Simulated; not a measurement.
# HSE06/cc-pVDZ run of As4 (arsenic tetramer)

Aim: the electronic atomisation energy of As4 (arsenic tetramer) at HSE06/cc-pVDZ, from 2 runs. 

The results are computed with an electronic-structure code.

24 further runs of the same task are left out: 7 that didn't finish, 17 set aside as unsound or not needed. Runs told in other sessions of the task aren't counted.

**1. The system as given**

As4: 4 atoms, total charge 0, spin state singlet. As SMILES, `[As]12[As]3[As]1[As]23`. Geometry: relaxed at PBE0-D4/def2-TZVP.

Bond lengths: As1–As2 2.424 Å, As1–As3 2.424 Å, As2–As3 2.424 Å, As1–As4 2.424 Å, As2–As4 2.424 Å, As3–As4 2.424 Å. Some angles: As1–As2–As3 60.0°, As1–As2–As4 60.0°, As3–As2–As4 60.0°, As2–As1–As3 60.0°, As2–As1–As4 60.0°, As3–As1–As4 60.0°, As1–As3–As2 60.0°, As1–As3–As4 60.0°, As2–As3–As4 60.0°, As1–As4–As2 60.0°.

**2. A single-point energy at HSE06/cc-pVDZ**

input.yaml reads:

```yaml
crystal:
  periodic: [false, false, false]
  atoms:
    - symbol: As
      position_ang: [0.408230, -1.037610, 0.980150]
    - symbol: As
      position_ang: [-0.244980, 1.281220, 0.708840]
    - symbol: As
      position_ang: [-1.243230, -0.430680, -0.687660]
    - symbol: As
      position_ang: [1.079970, 0.187070, -1.001320]
basis:
  gaussian:
    orbitals: cc-pVDZ
output: {orbitals: {seedname: orbitals}}
total_charge: 0
hamiltonian:
  xc: hse06
accuracy: high
```

Launch:

```
$ dft run input.yaml --threads 1 --pin off --max-ram 3480MiB --events-out events.jsonl --progress --plain --runs-dir runs
```

The log of the run:

```text
Warning: RAYON_NUM_THREADS=1 ignored (pool sized by the plan → 1); use --threads N
Functional definition: HSE06
  name "HSE06"
  parameter a = 0.25
  parameter omega = 0.11/bohr
  exchange = pbe_x - a*pbe_x_sr(omega) + a*exact_x_sr(omega)
  correlation = pbe_c
2312 factors; integrals over basis functions are off by at most 4.5e-9 eV
91 factors; integrals over basis functions are off by at most 1.4e-9 eV
mean field evaluation 1: about -243335.6367 eV, gradient 8.3e0 eV
mean field evaluation 2: about -243335.5744 eV, gradient 9.7e0 eV
mean field evaluation 4: about -243335.8790 eV, gradient 3.9e-1 eV
mean field evaluation 8: about -243336.0023 eV, gradient 8.5e-4 eV
mean field evaluation 16: about -243336.0023 eV, gradient 2.3e-7 eV
mean field -243336.00225359 eV, -8942.4331437532 hartree, gradient 1.5e-8 eV, S^2 0.000000; 0 other end points of the search recorded, 0 dependent functions left out
reference -243336.00225584 eV, -8942.4331438359 hartree; 66, 66 occupied and 42, 42 virtual orbitals, 2312 factors
Total energy: -243336.00225584 eV, -8942.4331438359 hartree
```

Wall time 11 s (1 thread of Intel Xeon Platinum 8559C (Emerald Rapids), shared host); peak memory 0.63 GiB.

**3. The As atom at the same level**

run.yaml reads:

```yaml
crystal:
  periodic: [false, false, false]
  atoms:
    - {symbol: As, position_ang: [0.000000, 0.000000, 0.000000]}
basis:
  gaussian: {orbitals: cc-pVDZ}
hamiltonian: {xc: {name: HSE06}}
accuracy: high
magnetization: {spin_polarized: true, initial_magnetization: 3}
```

Launch:

```
$ dft run run.yaml --threads 1 --pin off --max-ram 3480MiB --events-out events.jsonl --progress --plain --runs-dir runs
```

The log of the run, shortened:

```text
Warning: RAYON_NUM_THREADS=1 ignored (pool sized by the plan → 1); use --threads N
[... 6 set-up lines as earlier in the session ...]
260 factors; integrals over basis functions are off by at most 4.5e-9 eV
45 factors; integrals over basis functions are off by at most 4.5e-10 eV
mean field evaluation 1: about -60831.4421 eV, gradient 1.8e0 eV
mean field evaluation 2: about -60831.4713 eV, gradient 7.9e-1 eV
mean field evaluation 4: about -60831.4756 eV, gradient 1.4e-1 eV
mean field evaluation 8: about -60831.4757 eV, gradient 3.4e-6 eV
mean field -60831.47571560 eV, -2235.5154994930 hartree, gradient 6.5e-8 eV, S^2 3.750363; 0 other end points of the search recorded, 0 dependent functions left out
reference -60831.47571763 eV, -2235.5154995677 hartree; 18, 15 occupied and 9, 12 virtual orbitals, 260 factors
Total energy: -60831.47571763 eV, -2235.5154995677 hartree
```

Run time: 0.67 s. Hardware: 1 thread of Intel Xeon Platinum 8559C (Emerald Rapids), shared host; peak memory 0.1 GiB.

**4. Results**

Level: HSE06/cc-pVDZ.

| quantity | value |
| --- | --- |
| molecule: total energy | -8942.43314 Eh |
| molecule: HOMO energy | -6.63 eV |
| molecule: LUMO energy | -1.33 eV |
| molecule: HOMO–LUMO gap | 5.30 eV |
| As atom: total energy | -2235.51550 Eh |
| As atom: ⟨S²⟩ | 3.750 |
| electronic atomisation energy | 10.099 eV |

**Reading.** Taking the molecule apart into free atoms costs 10.10 eV (233 kcal/mol), before zero-point energy and without spin-orbit coupling.
